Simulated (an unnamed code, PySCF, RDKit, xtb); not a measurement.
# Which structure has the formula B2SiH3F?, part 2 of 2

Task: start from the formula B2SiH3F, draw up candidate structures, narrow them down in stages, and characterise the one that lies lowest at 298.15 K.

xtb, the unnamed code and PySCF; isolated molecules. Earlier steps stand in the parts before.

### 11 Free energies and the winner

Energies in kcal/mol from c669a; G adds the thermal terms to the CCSD(T)/def2-TZVP energy. The columns left of the relaxed level are at the tight-binding geometries.

```tsv
label	SMILES	spin	GFN2-xTB	HF/STO-3G	r2SCAN-D4/def2-SVP	B3LYP/6-31G*	HF/def2-TZVP	MP2/def2-TZVP	CCSD(T)/def2-TZVP	G	share at equilibrium	T1
c669a	[F][B][BH][SiH2] ‡	singlet	0.0	0.0	0.0	0.0	0.0	0.0	0.0	0.0	99.9 %	0.017
c183a	F[SiH]1BB1	singlet	-6.9	39.1	14.4	9.7	4.9	3.6	4.5	4.2	0.1 %	0.017
c745a	[BH][BH][SiH][F] ‡	singlet	-5.2	36.3	13.5	10.9	7.3	5.6	6.5	5.7	< 0.1 %	0.017
```

‡ marks the bonded skeleton alone, with all bonds drawn single: no Lewis structure was assigned that passes a check against the bond lengths.

Lowest found: c669a, `[F][B][BH][SiH2]` ‡, a singlet of point group Cs. Bond lengths: B1–B2 1.542 Å, B2–F3 1.282 Å, B1–Si4 1.866 Å, B1–H5 1.186 Å, Si4–H6 1.488 Å, Si4–H7 1.489 Å. Angles: B1–B2–F3 172.3°, B2–B1–Si4 96.8°, B2–B1–H5 134.3°, Si4–B1–H5 128.9°, B1–Si4–H6 128.3°, B1–Si4–H7 122.2°, H6–Si4–H7 109.5°.

```xyz
7

B    -2.0990    0.3983   -1.3902
B    -2.0539    1.6330   -0.4671
F    -1.8440    2.6467    0.2899
Si   -0.2532    0.1828   -1.5612
H    -2.9715   -0.2473   -1.8684
H     0.4865   -0.8493   -2.3369
H     0.7171    1.0896   -0.8882
```

‡ marks the bonded skeleton alone, with all bonds drawn single: no Lewis structure was assigned that passes a check against the bond lengths.

### 12 Density, orbitals and dipole (PBE0/def2-TZVPD)

The input, input.yaml:

```yaml
crystal:
  periodic: [false, false, false]
  atoms:
    - {symbol: B, position_ang: [-2.098979, 0.398322, -1.390183]}
    - {symbol: B, position_ang: [-2.053852, 1.632986, -0.467079]}
    - {symbol: F, position_ang: [-1.844026, 2.646694, 0.289903]}
    - {symbol: Si, position_ang: [-0.253176, 0.182815, -1.561159]}
    - {symbol: H, position_ang: [-2.971468, -0.247328, -1.868367]}
    - {symbol: H, position_ang: [0.486508, -0.849312, -2.336927]}
    - {symbol: H, position_ang: [0.717150, 1.089639, -0.888211]}
basis:
  gaussian:
    orbitals: def2-TZVPD
output: {forces: true, orbitals: {seedname: orbitals}}
hamiltonian:
  xc: {name: PBE0}
```

Started as:

```console
$ dft run input.yaml --threads 1 --pin off --max-ram 2610MiB --events-out events.jsonl --progress --plain --runs-dir runs
```

Log (excerpt; [...] marks lines left out):

```text
Warning: RAYON_NUM_THREADS=1 ignored (pool sized by the plan → 1); use --threads N
Functional definition: PBE0
  name "PBE0"
[...]
976 factors; their error is unknown
[...]
mean field -11988.88041152 eV, -440.5832287684 hartree, gradient 3.4e-5 eV, S^2 0.000000; 0 other end points of the search recorded, 0 dependent functions left out
[...]
reference -11988.88044802 eV, -440.5832301098 hartree; 18, 18 occupied and 166, 166 virtual orbitals, 976 factors
Total energy: -11988.88044802 eV, -440.5832301098 hartree
Atom 0 at    -2.098979     0.398322    -1.390183 Å, force     0.094125     0.030059     0.021981 eV/Å
Atom 1 at    -2.053852     1.632986    -0.467079 Å, force     0.302525     0.217484     0.161021 eV/Å
Atom 2 at    -1.844026     2.646694     0.289903 Å, force    -0.112028    -0.370928    -0.276802 eV/Å
Atom 3 at    -0.253176     0.182815    -1.561159 Å, force    -0.216036     0.131027     0.099114 eV/Å
Atom 4 at    -2.971468    -0.247328    -1.868367 Å, force     0.005153    -0.012792    -0.009578 eV/Å
Atom 5 at     0.486508    -0.849312    -2.336927 Å, force    -0.033866     0.013878     0.010552 eV/Å
Atom 6 at     0.717150     1.089639    -0.888211 Å, force    -0.039873    -0.008728    -0.006289 eV/Å
Dipole moment:     0.143849     0.119691     0.088749 e Å
```

Wall time 14 s (1 thread of Intel Xeon at 2.50GHz (Skylake/Cascade Lake), shared host); peak memory 0.36 GiB.

### 13 Frequencies after a tight-binding relaxation (GFN2-xTB)

The input, start.xyz:

```xyz
7
c669a
B     -2.098979     0.398322    -1.390183
B     -2.053852     1.632986    -0.467079
F     -1.844026     2.646694     0.289903
Si    -0.253176     0.182815    -1.561159
H     -2.971468    -0.247328    -1.868367
H      0.486508    -0.849312    -2.336927
H      0.717150     1.089639    -0.888211
```

Started as:

```console
$ xtb start.xyz --gfn 2 --ohess tight
```

Log (excerpt; [...] marks lines left out):

```text
* xtb version 6.7.1
[...]
          :  # basis functions                  25          :
[...]
          :  # electrons                        20          :
[...]
          :  Hamiltonian                  GFN2-xTB          :
[...]
          :  net charge                          0          :
          :  unpaired electrons                  0          :
[...]
   *** convergence criteria satisfied after 16 iterations ***
[...]
   *** GEOMETRY OPTIMIZATION CONVERGED AFTER 15 ITERATIONS ***
[...]
   *** convergence criteria satisfied after 3 iterations ***
[...]
         ::                     SUMMARY                     ::
         :::::::::::::::::::::::::::::::::::::::::::::::::::::
         :: total energy             -10.418404149559 Eh    ::
         :: gradient norm              0.000426843667 Eh/a0 ::
         :: HOMO-LUMO gap              1.664950349720 eV    ::
         ::.................................................::
         :: SCC energy               -10.505874599362 Eh    ::
         :: -> isotropic ES            0.049765231640 Eh    ::
         :: -> anisotropic ES          0.004000240471 Eh    ::
         :: -> anisotropic XC         -0.008125842403 Eh    ::
         :: -> dispersion             -0.003655969169 Eh    ::
         :: repulsion energy           0.087470449802 Eh    ::
         :: add. restraining           0.000000000000 Eh    ::
         :: total charge               0.000000000000 e     ::
         :::::::::::::::::::::::::::::::::::::::::::::::::::::
[...]
        10        2.0000           -0.2963071              -8.0629 (HOMO)
        11                         -0.2351211              -6.3980 (LUMO)
[...]
     #   Z          covCN         q      C6AA      α(0)
     1   5 B        2.867    -0.095    23.189     8.039
     2   5 B        1.748     0.272    36.141    12.668
     3   9 F        0.722    -0.251    11.780     4.053
     4  14 Si       2.827     0.387   178.980    29.361
     5   1 H        0.936    -0.071     4.634     3.366
     6   1 H        0.914    -0.113     6.064     3.852
     7   1 H        0.914    -0.129     6.700     4.049
[...]
          | TOTAL ENERGY              -10.418404149594 Eh   |
          | TOTAL ENTHALPY            -10.378753945468 Eh   |
          | TOTAL FREE ENERGY         -10.414589608175 Eh   |
          | GRADIENT NORM               0.000426565823 Eh/α |
[...]
```

### 14 Electronic excitations (TD-B3LYP/def2-SVPD)

An in-house driver calls PySCF's response routines at TD-B3LYP/def2-SVPD; it has no typed input.

Log:

```text
coarse grid: 6744 points
cycle   1  E = -440.4929788130  dE =  3.167e-01  |g| = 5.272e-01  |ddm| = 4.599e+00
cycle   2  E = -440.3963907695  dE =  9.659e-02  |g| = 7.352e-01  |ddm| = 1.837e+00
cycle   3  E = -440.5653936271  dE = -1.690e-01  |g| = 1.404e-01  |ddm| = 1.223e+00
cycle   4  E = -440.5732182795  dE = -7.825e-03  |g| = 5.221e-02  |ddm| = 3.232e-01
cycle   5  E = -440.5743751859  dE = -1.157e-03  |g| = 9.545e-03  |ddm| = 1.280e-01
cycle   6  E = -440.5743900693  dE = -1.488e-05  |g| = 5.498e-03  |ddm| = 2.062e-02
cycle   7  E = -440.5743997840  dE = -9.715e-06  |g| = 4.470e-04  |ddm| = 8.673e-03
final grid: 62064 points
cycle   8  E = -440.6336176229  dE = -2.694e-05  |g| = 2.112e-03  |ddm| = 5.297e-02
cycle   9  E = -440.6336151159  dE =  2.507e-06  |g| = 3.506e-03  |ddm| = 7.445e-03
cycle  10  E = -440.6336187903  dE = -3.674e-06  |g| = 4.282e-04  |ddm| = 5.605e-03
cycle  11  E = -440.6336188443  dE = -5.398e-08  |g| = 2.614e-04  |ddm| = 1.128e-03
cycle  12  E = -440.6336188693  dE = -2.503e-08  |g| = 5.465e-05  |ddm| = 4.237e-04
cycle  13  E = -440.6336188701  dE = -8.080e-10  |g| = 1.312e-05  |ddm| = 1.032e-04
converged SCF energy = -440.6336188701

Static polarisability (au): isotropic 69.417, principal 51.932 62.058 94.261

Singlet excitations
state   eV       nm        f      main configurations
  1   3.3243    373.0   0.00352   H->L+1 0.99
  2   3.8914    318.6   0.14568   H->L 0.90, H-1->L+1 0.08
  3   4.9995    248.0   0.00518   H-1->L 0.82, H->L+2 0.17
  4   5.1170    242.3   0.05478   H->L+2 0.82, H-1->L 0.17
  5   5.8657    211.4   0.00423   H->L+3 0.98
  6   6.0805    203.9   0.14301   H->L+4 0.52, H-1->L+1 0.38
  7   6.1751    200.8   0.00004   H-2->L 0.98
  8   6.3828    194.2   0.17252   H->L+5 0.97

Triplet excitations (Tamm-Dancoff, eV): 2.0305 2.9609 4.5521
```

The roots found:

```tsv
excited state	energy (eV)	strength
1	3.324	0.0035
2	3.891	0.1457
3	5.000	0.0052
4	5.117	0.0548
5	5.866	0.0042
6	6.080	0.1430
7	6.175	0.0000
8	6.383	0.1725
```

### 15 NMR shieldings (GIAO PBE0/pcSseg-1)

An in-house driver calls PySCF's response routines at GIAO PBE0/pcSseg-1; it has no typed input.

Log:

```text
coarse grid: 6744 points
cycle   1  E = -440.3887347857  dE =  3.371e-01  |g| = 5.094e-01  |ddm| = 2.492e+00
cycle   2  E = -440.3323273016  dE =  5.641e-02  |g| = 6.553e-01  |ddm| = 1.102e+00
cycle   3  E = -440.4552059223  dE = -1.229e-01  |g| = 1.022e-01  |ddm| = 7.723e-01
cycle   4  E = -440.4590272585  dE = -3.821e-03  |g| = 3.909e-02  |ddm| = 1.702e-01
cycle   5  E = -440.4596418462  dE = -6.146e-04  |g| = 7.183e-03  |ddm| = 5.365e-02
cycle   6  E = -440.4596481466  dE = -6.300e-06  |g| = 3.837e-03  |ddm| = 7.495e-03
cycle   7  E = -440.4596526765  dE = -4.530e-06  |g| = 2.307e-04  |ddm| = 4.366e-03
final grid: 62064 points
cycle   8  E = -440.4862017921  dE = -3.228e-05  |g| = 3.295e-03  |ddm| = 1.538e-02
cycle   9  E = -440.4861968558  dE =  4.936e-06  |g| = 4.728e-03  |ddm| = 8.398e-03
cycle  10  E = -440.4862053785  dE = -8.523e-06  |g| = 8.321e-04  |ddm| = 6.103e-03
cycle  11  E = -440.4862056060  dE = -2.275e-07  |g| = 2.505e-04  |ddm| = 1.235e-03
cycle  12  E = -440.4862056296  dE = -2.354e-08  |g| = 7.659e-05  |ddm| = 3.572e-04
cycle  13  E = -440.4862056310  dE = -1.414e-09  |g| = 2.485e-05  |ddm| = 8.611e-05
cycle  14  E = -440.4862056311  dE = -1.386e-10  |g| = 7.175e-06  |ddm| = 2.697e-05
converged SCF energy = -440.4862056311

GIAO shielding tensors (ppm)
atom      isotropic    diamagn.    paramagn.     s11        s22        s33       span
  0 B      110.095     204.137     -94.042     47.249    117.927    165.110    117.861
  1 B       36.610     203.008    -166.398      4.690     10.514     94.627     89.938
  2 F      195.813     469.774    -273.961     94.087    186.969    306.384    212.298
  3 Si     167.491     883.090    -715.599   -266.035    352.024    416.484    682.520
  4 H       26.921      28.882      -1.960     24.935     26.554     29.275      4.340
  5 H       24.275      29.311      -5.035     19.543     23.404     29.878     10.336
  6 H       25.474      31.632      -6.158     22.825     23.995     29.603      6.778
```

Isotropic shieldings (absolute, not shifts):

```tsv
atoms	shielding (ppm)
B1	110.1
B2	36.6
F3	195.8
Si4	167.5
H5	26.92
H6	24.28
H7	25.47
```

### 16 The cation at the same geometry (PBE0/def2-TZVPD)

The input, input.yaml:

```yaml
crystal:
  periodic: [false, false, false]
  atoms:
    - symbol: B
      position_ang: [-2.098979, 0.398322, -1.390183]
    - symbol: B
      position_ang: [-2.053852, 1.632986, -0.467079]
    - symbol: F
      position_ang: [-1.844026, 2.646694, 0.289903]
    - symbol: Si
      position_ang: [-0.253176, 0.182815, -1.561159]
    - symbol: H
      position_ang: [-2.971468, -0.247328, -1.868367]
    - symbol: H
      position_ang: [0.486508, -0.849312, -2.336927]
    - symbol: H
      position_ang: [0.717150, 1.089639, -0.888211]
basis:
  gaussian:
    orbitals: def2-TZVPD
total_charge: 1
magnetization:
  spin_polarized: true
  initial_magnetization: 1
hamiltonian:
  xc: pbe0
```

Started as:

```console
$ dft run input.yaml --threads 1 --pin off --max-ram 2610MiB --events-out events.jsonl --progress --plain --runs-dir runs
```

Log:

```text
Warning: RAYON_NUM_THREADS=1 ignored (pool sized by the plan → 1); use --threads N
[... 2 set-up lines as earlier in the session ...]
  parameter a = 0.25
  parameter kappa = 0.804
  parameter beta = 0.06672455060314922
  exchange = (1 - a)*pbe_x(kappa = kappa, mu = beta*pi^2/3) + a*exact_x
  correlation = pbe_c(beta = beta)
976 factors; their error is unknown
mean field evaluation 1: about -11973.4044 eV, gradient 4.6e1 eV
mean field evaluation 2: about -11962.6396 eV, gradient 7.5e1 eV
mean field evaluation 4: about -11980.4703 eV, gradient 3.5e0 eV
mean field evaluation 8: about -11980.5497 eV, gradient 5.6e-2 eV
mean field evaluation 16: about -11980.5601 eV, gradient 2.6e-4 eV
mean field -11980.56005901 eV, -440.2774614534 hartree, gradient 2.2e-5 eV, S^2 0.753261; 0 other end points of the search recorded, 0 dependent functions left out
reference -11980.56009477 eV, -440.2774627676 hartree; 18, 17 occupied and 166, 167 virtual orbitals, 976 factors
Total energy: -11980.56009477 eV, -440.2774627676 hartree
```

Wall time 20 s (1 thread of Intel Xeon at 2.50GHz (Skylake/Cascade Lake), shared host); peak memory 0.43 GiB.

Difference from the parent: 8.32 eV.

### 17 The anion at the same geometry (PBE0/def2-TZVPD)

The input, input.yaml:

```yaml
crystal:
  periodic: [false, false, false]
  atoms:
    - {symbol: B, position_ang: [-2.098979, 0.398322, -1.390183]}
    - {symbol: B, position_ang: [-2.053852, 1.632986, -0.467079]}
    - {symbol: F, position_ang: [-1.844026, 2.646694, 0.289903]}
    - {symbol: Si, position_ang: [-0.253176, 0.182815, -1.561159]}
    - {symbol: H, position_ang: [-2.971468, -0.247328, -1.868367]}
    - {symbol: H, position_ang: [0.486508, -0.849312, -2.336927]}
    - {symbol: H, position_ang: [0.717150, 1.089639, -0.888211]}
basis:
  gaussian: {orbitals: def2-TZVPD}
total_charge: -1
magnetization: {spin_polarized: true, initial_magnetization: 1}
hamiltonian: {xc: {name: PBE0}}
scf: {lower_state_search: "off"}
```

Started as:

```console
$ dft run input.yaml --threads 1 --pin off --max-ram 2610MiB --events-out events.jsonl --progress --plain --runs-dir runs
```

Log (excerpt; [...] marks lines left out):

```text
Warning: RAYON_NUM_THREADS=1 ignored (pool sized by the plan → 1); use --threads N
[... 2 set-up lines as earlier in the session ...]
[...]
976 factors; their error is unknown
[...]
mean field -11989.17873745 eV, -440.5941920440 hartree, gradient 8.2e-6 eV, S^2 0.764060; 0 other end points of the search recorded, 0 dependent functions left out
reference -11989.17877907 eV, -440.5941935735 hartree; 19, 18 occupied and 165, 166 virtual orbitals, 976 factors
Total energy: -11989.17877907 eV, -440.5941935735 hartree
Checks for a lower state left out: stability, starts, cluster_reference, orbital_swaps, neighbouring_geometries, increment
```

It took 13 s on 1 thread of Intel Xeon at 2.50GHz (Skylake/Cascade Lake), shared host; peak memory 0.43 GiB.

Parent less the species with the added electron: 0.30 eV.

### 18 The triplet at the same geometry (PBE0/def2-TZVPD)

The input, input.yaml:

```yaml
crystal:
  periodic: [false, false, false]
  atoms:
    - symbol: B
      position_ang: [-2.098979, 0.398322, -1.390183]
    - symbol: B
      position_ang: [-2.053852, 1.632986, -0.467079]
    - symbol: F
      position_ang: [-1.844026, 2.646694, 0.289903]
    - symbol: Si
      position_ang: [-0.253176, 0.182815, -1.561159]
    - symbol: H
      position_ang: [-2.971468, -0.247328, -1.868367]
    - symbol: H
      position_ang: [0.486508, -0.849312, -2.336927]
    - symbol: H
      position_ang: [0.717150, 1.089639, -0.888211]
basis:
  gaussian: {orbitals: def2-TZVPD}
magnetization: {spin_polarized: true, initial_magnetization: 2}
hamiltonian: {xc: {name: PBE0}}
```

Started as:

```console
$ dft run input.yaml --threads 1 --pin off --max-ram 2610MiB --events-out events.jsonl --progress --plain --runs-dir runs
```

Log (excerpt; [...] marks lines left out):

```text
Warning: RAYON_NUM_THREADS=1 ignored (pool sized by the plan → 1); use --threads N
[... 7 set-up lines as earlier in the session ...]
976 factors; their error is unknown
mean field evaluation 1: about -11984.1709 eV, gradient 2.3e1 eV
mean field evaluation 2: about -11984.4211 eV, gradient 2.2e1 eV
mean field evaluation 4: about -11986.9180 eV, gradient 1.2e0 eV
mean field evaluation 8: about -11986.9269 eV, gradient 7.9e-2 eV
mean field evaluation 16: about -11986.9393 eV, gradient 7.0e-5 eV
mean field -11986.93928204 eV, -440.5118935758 hartree, gradient 4.4e-5 eV, S^2 2.010487; 2 other end points of the search recorded, 0 dependent functions left out
reference -11986.93932238 eV, -440.5118950584 hartree; 19, 17 occupied and 165, 167 virtual orbitals, 976 factors
Total energy: -11986.93932238 eV, -440.5118950584 hartree
```

Run time: 25 s. Hardware: 1 thread of Intel Xeon at 2.50GHz (Skylake/Cascade Lake), shared host; peak memory 0.43 GiB.

It lies 1.94 eV above the singlet.

### 19 Stability of the closed-shell solution (PBE0/def2-SVP)

The input, calc.py:

```python
from pyscf import gto, dft

mol = gto.Mole()
mol.atom = [
    ('B', (-2.098979, 0.398322, -1.390183)),
    ('B', (-2.053852, 1.632986, -0.467079)),
    ('F', (-1.844026, 2.646694, 0.289903)),
    ('Si', (-0.253176, 0.182815, -1.561159)),
    ('H', (-2.971468, -0.247328, -1.868367)),
    ('H', (0.486508, -0.849312, -2.336927)),
    ('H', (0.717150, 1.089639, -0.888211)),
]
mol.verbose = 3
mol.basis = 'def2-svp'
mol.charge = 0
mol.max_memory = 1860
mol.build()

mf = dft.RKS(mol)
mf.xc = 'pbe0'
mf = mf.density_fit(auxbasis='def2-universal-jkfit')
mf.max_cycle = 100
mf.grids.level = 3
mf.kernel()
if not mf.converged:
    mf = mf.newton().run(mf.mo_coeff, mf.mo_occ)

e_final = mf.e_tot
print('E(%s) = %.9f' % ('PBE0', e_final))
mo_i, mo_e, stable_i, stable_e = mf.stability(internal=True, external=True, return_status=True)
print('stable: internal', stable_i, 'external', stable_e)
```

Started as:

```console
$ OMP_NUM_THREADS=1 python calc.py
```

Log:

```text
converged SCF energy = -440.30483705623
E(PBE0) = -440.304837056
<class 'pyscf.df.df_jk.DFRKS'> wavefunction is stable in the internal stability analysis
<class 'pyscf.df.df_jk.DFRKS'> wavefunction is stable in the real -> complex stability analysis
<class 'pyscf.df.df_jk.DFRKS'> wavefunction is stable in the RHF/RKS -> UHF/UKS stability analysis
stable: internal True external True
```

### 20 Outcome

This closing draws on all 2 parts.

| quantity | value |
| --- | --- |
| lowest structure found | [F][B][BH][SiH2] ‡, singlet, Cs |
| next finalist | F[SiH]1BB1, singlet, 4.2 kcal/mol higher in G |
| share at equilibrium, among the finalists | 99.9 % |
| funnel | 68 starts, 39 minima at GFN2-xTB, 18 screening runs, 6 relaxed, 3 ranked |
| harmonic wavenumbers, lowest and highest (B3LYP/6-31G*) | 106 and 2732 cm⁻¹ |
| rotational constants, same geometry | 0.5471, 0.1064, 0.08909 cm⁻¹ |
| dipole moment (PBE0/def2-TZVPD) | 0.99 D |
| HOMO energy (PBE0/def2-TZVPD) | -6.35 eV |
| LUMO energy (PBE0/def2-TZVPD) | -2.03 eV |
| HOMO–LUMO gap (PBE0/def2-TZVPD) | 4.32 eV |
| lowest excitation (TD-B3LYP/def2-SVPD) | 3.32 eV (f = 0.004) |
| strongest of the states computed, same level | 6.38 eV (f = 0.173) |
| lowest triplet excitation, same level, Tamm-Dancoff | 2.03 eV |
| vertical ionisation energy | 8.32 eV |
| vertical electron affinity | 0.30 eV |
| vertical triplet less singlet | +1.94 eV |

**Reading.** `[F][B][BH][SiH2]` ‡ comes out lowest. The margin of 4.2 kcal/mol over the next finalist is beyond the usual error of the last level; it says nothing of structures that weren't ranked. r2SCAN-D4/def2-SVP, B3LYP/6-31G*, HF/def2-TZVP and MP2/def2-TZVP already put its bonding pattern lowest among the structures in one piece; GFN2-xTB favours the singlet B[Si]BF (c943b, not a finalist); HF/STO-3G favours the triplet B[Si]BF (c115b, not a finalist). 3 minima inside the window were never screened. The search is not exhaustive (a finite list of starts, one conformer a finalist), so a lower isomer can't be ruled out. Patterns outside the rules of the enumeration were met only by chance. The lowest isomer need not be the one that is made and kept in a bottle, which depends on barriers.

‡ marks the bonded skeleton alone, with all bonds drawn single: no Lewis structure was assigned that passes a check against the bond lengths.
